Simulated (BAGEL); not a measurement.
# CH4AlBF2 (SMILES FB(F)[CH2][AlH2]): HF/3-21G (density fitting with qzvpp-jkfit)

Aim: the energy change on altering one bond length of CH4AlBF2 at HF/3-21G (density fitting with qzvpp-jkfit), from 2 runs. 

Program for the calculation: BAGEL 1.2.2.

## 1. The structure to begin with

CH4AlBF2: 9 atoms, total charge 0, spin state singlet. As SMILES, `FB(F)[CH2][AlH2]`. The shape comes from GFN2-xTB, which is rough for such elements, and wasn't checked as a minimum.

Bond lengths: F1–B2 1.326 Å, B2–F3 1.323 Å, B2–C4 1.549 Å, C4–Al5 2.012 Å, C4–H6 1.098 Å, C4–H7 1.097 Å, Al5–H8 1.545 Å, Al5–H9 1.545 Å. Some angles: F1–B2–F3 113.1°, F1–B2–C4 123.2°, F3–B2–C4 123.5°, B2–C4–Al5 108.4°, B2–C4–H6 111.0°, B2–C4–H7 111.3°, Al5–C4–H6 107.3°, Al5–C4–H7 109.8°, C4–Al5–H8 121.8°, C4–Al5–H9 120.7°.

## 2. A single-point energy at HF/3-21G (density fitting with qzvpp-jkfit)

File input.json:

```json
{ "bagel" : [

{
  "title" : "molecule",
  "basis" : "3-21g",
  "df_basis" : "qzvpp-jkfit",
  "angstrom" : true,
  "geometry" : [
    { "atom" : "F", "xyz" : [       2.131740,      -0.758830,       0.465880 ] },
    { "atom" : "B", "xyz" : [       1.175740,      -0.630560,      -0.443360 ] },
    { "atom" : "F", "xyz" : [       1.082640,      -1.675260,      -1.250510 ] },
    { "atom" : "C", "xyz" : [       0.205460,       0.575750,      -0.489330 ] },
    { "atom" : "Al", "xyz" : [      -1.320030,       0.212470,       0.771620 ] },
    { "atom" : "H", "xyz" : [       0.700680,       1.493510,      -0.145570 ] },
    { "atom" : "H", "xyz" : [      -0.181210,       0.738340,      -1.502970 ] },
    { "atom" : "H", "xyz" : [      -2.534450,      -0.647010,       0.355140 ] },
    { "atom" : "H", "xyz" : [      -1.260570,       0.691590,       2.239100 ] }
  ]
},

{ "title" : "hf", "charge" : 0 },

{ "title" : "print", "file" : "orbitals.molden", "orbitals" : true }

]}
```

Run with:

```sh
$ BAGEL_NUM_THREADS=1 BAGEL input.json > input.out
```

Output:

```text
* using 1 threads per process

  ===============================================================
  ===============================================================

  *** Geometry ***

  { "atom" : "F", "xyz" : [      4.028405,     -1.433981,      0.880386 ] },
  { "atom" : "B", "xyz" : [      2.221827,     -1.191586,     -0.837829 ] },
  { "atom" : "F", "xyz" : [      2.045893,     -3.165783,     -2.363121 ] },
  { "atom" : "C", "xyz" : [      0.388263,      1.088010,     -0.924700 ] },
  { "atom" : "Al", "xyz" : [     -2.494495,      0.401510,      1.458150 ] },
  { "atom" : "H", "xyz" : [      1.324093,      2.822325,     -0.275087 ] },
  { "atom" : "H", "xyz" : [     -0.342437,      1.395260,     -2.840202 ] },
  { "atom" : "H", "xyz" : [     -4.789416,     -1.222672,      0.671117 ] },
  { "atom" : "H", "xyz" : [     -2.382132,      1.306916,      4.231286 ] },

  Number of auxiliary basis functions:      504

  Since a DF basis is specified, we compute 2- and 3-index integrals:
    o Being stored without compression. Storage requirement is 0.013 GB

  Number of basis functions:       57
  Number of electrons      :       46

    * METHOD: MOLECULE                             0.14

  *** RHF ***

  === Nuclear Repulsion ===
   192.2267041014

      * DIIS with orbital gradients will be used.

  === RHF iteration (3-21g) ===
      0       -502.91584091          0.02452465           0.04
      1       -503.03597948          0.01256359           0.03
      2       -503.06682016          0.00131566           0.03
      3       -503.06761693          0.00041359           0.03
      4       -503.06767186          0.00007584           0.03
      5       -503.06767583          0.00001339           0.03
      6       -503.06767599          0.00000293           0.03
      7       -503.06767599          0.00000046           0.03
      8       -503.06767599          0.00000018           0.03
      9       -503.06767599          0.00000006           0.03
     10       -503.06767599          0.00000001           0.03
     11       -503.06767599          0.00000000           0.03
    * SCF iteration converged.

    * Permanent dipole moment:
           (    0.591342,    -0.835979,     0.102786) a.u.

    * METHOD: HF                                   0.49

    * METHOD: PRINT                                0.00

  ===============================================================
```

It took 0.92 s on 1 thread of Intel Xeon 6975P-C (Granite Rapids), shared host; peak memory 0.089 GiB.

## 3. The distorted shape at the same level

File input.json:

```json
{ "bagel" : [

{
  "title" : "molecule",
  "basis" : "3-21g",
  "df_basis" : "qzvpp-jkfit",
  "angstrom" : true,
  "geometry" : [
    { "atom" : "F", "xyz" : [    2.441074,   -0.888901,    1.276787 ] },
    { "atom" : "B", "xyz" : [    1.485074,   -0.760631,    0.367547 ] },
    { "atom" : "F", "xyz" : [    1.391974,   -1.805331,   -0.439603 ] },
    { "atom" : "C", "xyz" : [    0.514794,    0.445679,    0.321577 ] },
    { "atom" : "Al", "xyz" : [   -1.010696,    0.082399,    1.582527 ] },
    { "atom" : "H", "xyz" : [    1.010014,    1.363439,    0.665337 ] },
    { "atom" : "H", "xyz" : [   -0.181210,    0.738340,   -1.502970 ] },
    { "atom" : "H", "xyz" : [   -2.225116,   -0.777081,    1.166047 ] },
    { "atom" : "H", "xyz" : [   -0.951236,    0.561519,    3.050007 ] }
  ]
},
{ "title" : "hf" },
{ "title" : "print", "file" : "orbitals.molden", "orbitals" : true }

]}
```

Run with:

```sh
$ BAGEL_NUM_THREADS=1 BAGEL input.json > input.out
```

Output:

```text
* using 1 threads per process

  ===============================================================
  ===============================================================

  *** Geometry ***

  { "atom" : "F", "xyz" : [      4.612961,     -1.679779,      2.412778 ] },
  { "atom" : "B", "xyz" : [      2.806383,     -1.437384,      0.694563 ] },
  { "atom" : "F", "xyz" : [      2.630450,     -3.411581,     -0.830729 ] },
  { "atom" : "C", "xyz" : [      0.972820,      0.842211,      0.607692 ] },
  { "atom" : "Al", "xyz" : [     -1.909939,      0.155712,      2.990543 ] },
  { "atom" : "H", "xyz" : [      1.908650,      2.576526,      1.257305 ] },
  { "atom" : "H", "xyz" : [     -0.342437,      1.395260,     -2.840202 ] },
  { "atom" : "H", "xyz" : [     -4.204860,     -1.468470,      2.203509 ] },
  { "atom" : "H", "xyz" : [     -1.797576,      1.061117,      5.763678 ] },

  Number of auxiliary basis functions:      504

  Since a DF basis is specified, we compute 2- and 3-index integrals:
    o Being stored without compression. Storage requirement is 0.013 GB

  Number of basis functions:       57
  Number of electrons      :       46

    * METHOD: MOLECULE                             0.14

  *** RHF ***

  === Nuclear Repulsion ===
   189.4775883546

      * DIIS with orbital gradients will be used.

  === RHF iteration (3-21g) ===
      0       -502.75310486          0.02480255           0.03
      1       -502.88395474          0.01318693           0.03
      2       -502.91934768          0.00155230           0.03
      3       -502.92082665          0.00025643           0.03
      4       -502.92087018          0.00012991           0.03
      5       -502.92087694          0.00002493           0.03
      6       -502.92087748          0.00000700           0.03
      7       -502.92087753          0.00000257           0.03
      8       -502.92087753          0.00000108           0.03
      9       -502.92087753          0.00000036           0.03
     10       -502.92087753          0.00000013           0.03
     11       -502.92087753          0.00000006           0.03
     12       -502.92087753          0.00000002           0.03
     13       -502.92087753          0.00000001           0.03
    * SCF iteration converged.

    * Permanent dipole moment:
           (    0.454616,    -0.796428,    -0.197243) a.u.

    * METHOD: HF                                   0.52

    * METHOD: PRINT                                0.00

  ===============================================================
```

Wall time 0.98 s (1 thread of Intel Xeon 6975P-C (Granite Rapids), shared host); peak memory 0.089 GiB.

## 4. What came out

At HF/3-21G (density fitting with qzvpp-jkfit):

```
                                                         quantity          value
                                        first shape: total energy  -503.06768 Eh
                                       first shape: dipole moment         2.62 D
                                         first shape: HOMO energy      -11.56 eV
                                         first shape: LUMO energy        0.84 eV
                                       first shape: HOMO–LUMO gap       12.40 eV
                                    distorted shape: total energy  -502.92088 Eh
                                   distorted shape: dipole moment         2.38 D
                                     distorted shape: HOMO energy      -10.55 eV
                                     distorted shape: LUMO energy        0.55 eV
                                   distorted shape: HOMO–LUMO gap       11.10 eV
energy change with the C4–H7 bond stretched from 1.097 to 1.975 Å       3.995 eV
```

**Reading.** One bond (distorted shape) is far stretched, which a spin-restricted single reference describes badly; a broken-symmetry solution may lie lower. With the C4–H7 bond stretched from 1.097 to 1.975 Å the energy rises by 3.99 eV (92 kcal/mol). The first shape isn't relaxed at this level, so the change isn't measured from a minimum. A restricted reference can't describe the breaking bond well at this length.
